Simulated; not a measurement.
Which YAML input does this script hand to the engine? (the DFT code, driven from Python)

The script, `energy_c3h10p2si.py`:
```python
import json

import dft as az

GEOMETRY = """
C     2.35100   -0.34770   -0.73740
C     1.62180   -0.18510    0.37070
C     0.22340   -0.71890    0.48300
Si   -0.96990    0.27850   -0.56520
P    -2.99070   -0.59180   -0.39300
P    -1.01970    2.37290    0.13430
H     1.94460   -0.86300   -1.60250
H     3.36460    0.03690   -0.78180
H     2.06360    0.31780    1.22590
H    -0.10950   -0.65520    1.54000
H     0.19420   -1.78410    0.16990
H    -0.54400    0.24050   -1.97190
H    -2.52540   -1.95300   -0.59440
H    -2.93680   -0.66630    1.05680
H    -1.09270    2.00040    1.53640
H     0.42540    2.51800    0.12920
"""


def main() -> None:
    molecule = az.Crystal.molecule()
    for line in GEOMETRY.strip().splitlines():
        symbol, *xyz = line.split()
        molecule = molecule.atom(symbol, [float(v) for v in xyz])

    calc = molecule.calculation()
    calc = calc.basis(gaussian="def2-SVPD")
    calc = calc.functional("PBE0")
    done = calc.run(threads=1, pin="off")
    data = done.report

    print(f"E = {data['free_energy_ev']:.6f} eV = {data['free_energy_ev'] / 27.211386246:.7f} Ha")
    print("converged:", data["converged"], " doubts:", data["published_state_doubts"] or "none")
    with open("c3h10p2si.json", "w") as handle:
        json.dump({k: data[k] for k in ("free_energy_ev", "reference_energy_ev", "n_occupied", "n_virtual")}, handle, indent=1)


if __name__ == "__main__":
    main()
```

```console
$ python energy_c3h10p2si.py
E = -29704.303612 eV = -1091.6130235 Ha
converged: True  doubts: none
```

`input.yaml`:
```yaml
crystal:
  periodic: [false, false, false]
  atoms:
    - { symbol: C, position_ang: [2.351, -0.3477, -0.7374] }
    - { symbol: C, position_ang: [1.6218, -0.1851, 0.3707] }
    - { symbol: C, position_ang: [0.2234, -0.7189, 0.483] }
    - { symbol: Si, position_ang: [-0.9699, 0.2785, -0.5652] }
    - { symbol: P, position_ang: [-2.9907, -0.5918, -0.393] }
    - { symbol: P, position_ang: [-1.0197, 2.3729, 0.1343] }
    - { symbol: H, position_ang: [1.9446, -0.863, -1.6025] }
    - { symbol: H, position_ang: [3.3646, 0.0369, -0.7818] }
    - { symbol: H, position_ang: [2.0636, 0.3178, 1.2259] }
    - { symbol: H, position_ang: [-0.1095, -0.6552, 1.54] }
    - { symbol: H, position_ang: [0.1942, -1.7841, 0.1699] }
    - { symbol: H, position_ang: [-0.544, 0.2405, -1.9719] }
    - { symbol: H, position_ang: [-2.5254, -1.953, -0.5944] }
    - { symbol: H, position_ang: [-2.9368, -0.6663, 1.0568] }
    - { symbol: H, position_ang: [-1.0927, 2.0004, 1.5364] }
    - { symbol: H, position_ang: [0.4254, 2.518, 0.1292] }
basis:
  gaussian: { orbitals: def2-SVPD }
hamiltonian:
  xc: pbe0
```

On the command line:
```console
$ dft run input.yaml --threads 1 --pin off --max-ram 4096MiB --backend cpu --events-out ev --progress --plain --runs-dir out
Engine: dft, aarch64-unknown-linux-gnu
Functional definition: PBE0
  parameter a = 0.25
  parameter kappa = 0.804
  parameter beta = 0.06672455060314922
  exchange = (1 - a)*pbe_x(kappa = kappa, mu = beta*pi^2/3) + a*exact_x
  correlation = pbe_c(beta = beta)
1882 factors; their error is unknown
mean field evaluation 1: about -29698.0280 eV, gradient 4.8e1 eV
mean field evaluation 2: about -29695.0184 eV, gradient 5.7e1 eV
mean field evaluation 4: about -29704.0630 eV, gradient 4.0e0 eV
mean field evaluation 8: about -29704.1020 eV, gradient 4.4e-2 eV
mean field evaluation 16: about -29704.3036 eV, gradient 1.1e-4 eV
mean field -29704.30356939 eV, -1091.6130218748 hartree, gradient 1.8e-5 eV, S^2 0.000000; 0 other end points of the search recorded, 0 dependent functions left out
reference -29704.30361238 eV, -1091.6130234548 hartree; 36, 36 occupied and 176, 176 virtual orbitals, 1882 factors
Total energy: -29704.30361238 eV, -1091.6130234548 hartree
```

What to keep in mind:
- Total energies depend on the basis set; only differences at equal settings carry meaning.
- The geometry is a force-field or estimated start, not a minimum of this method, and the basis set is short of its limit.
- The whole script took 12 s on 1 thread of Arm Neoverse V2, with other jobs on the host, peak memory 0.62 GiB.

(Lines on the test bed's own set-up are left out of the output.)
